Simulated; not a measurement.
# ZnO5: the cost of one run

Method: DFT PBE, scalar-relativistic, plane waves, PAW.

1 further run of the same task is left out (it didn't finish).

**1. Starting point**

It takes space group F-43m (No. 216, cubic). The conventional cell has a = 6.160 Å, b = 6.160 Å, c = 6.160 Å, α = 90.00°, β = 90.00°, γ = 90.00°. Zn (site symmetry -43m) has 16 O at 2.55 to 2.67 Å in its first shell of neighbours. O (site symmetry -43m) is surrounded by 12 O at 2.55 Å and 4 Zn at 2.67 Å. O (site symmetry 3m) has 9 O at 2.18 to 2.55 Å and 3 Zn at 2.55 Å in its first shell of neighbours.

Coordinates:

```cif
data_structure
_symmetry_space_group_name_H-M 'F-43m'
_symmetry_Int_Tables_number 216
_cell_length_a 6.1603
_cell_length_b 6.1603
_cell_length_c 6.1603
_cell_angle_alpha 90.000
_cell_angle_beta 90.000
_cell_angle_gamma 90.000
_cell_volume 233.78
loop_
_atom_site_label
_atom_site_type_symbol
_atom_site_symmetry_multiplicity
_atom_site_Wyckoff_symbol
_atom_site_fract_x
_atom_site_fract_y
_atom_site_fract_z
_atom_site_occupancy
Zn1 Zn 4 a 0.00000 0.00000 0.00000 1
O1 O 4 d 0.25000 0.25000 0.75000 1
O2 O 16 e 0.62500 0.12500 0.87500 1
```

Recipe of the guess: species swapped into a database cell of HoCu5 (F-43m, No. 216), with Zn on the Ho sites and O on the Cu sites. Its size is a rough estimate.

**2. The guess as it stands, on a coarse mesh**

Contents of input.yaml:

```yaml
crystal:
  lattice:
    - [0.0, 3.080166, 3.080166]
    - [3.080166, 0.0, 3.080166]
    - [3.080166, 3.080166, 0.0]
  atoms:
    - { symbol: Zn, position: [0.0, 0.0, 0.0] }
    - { symbol: O, position: [0.25, 0.25, 0.25] }
    - { symbol: O, position: [0.125, 0.625, 0.625] }
    - { symbol: O, position: [0.625, 0.625, 0.625] }
    - { symbol: O, position: [0.625, 0.125, 0.625] }
    - { symbol: O, position: [0.625, 0.625, 0.125] }
basis:
  ecutwfc: 420
kpoints:
  mp_grid: { grid: [6, 6, 6] }
hamiltonian:
  xc: pbe
scf:
  occupations: { method: gaussian, width: 0.1 }
  lower_state_search: "off"
output:
  forces: true
  stress: true
  eigenvalues: true
```

On the command line:

```sh
$ dft run input.yaml --threads 1 --pin off --max-ram 2560MiB --backend cpu --events-out ev --progress --plain --runs-dir out
```

**Question.** How long does this run take on 1 thread of Arm Neoverse N1, shared host, and how much memory does it need?

About 4 s, with a peak of 0.31 GiB.
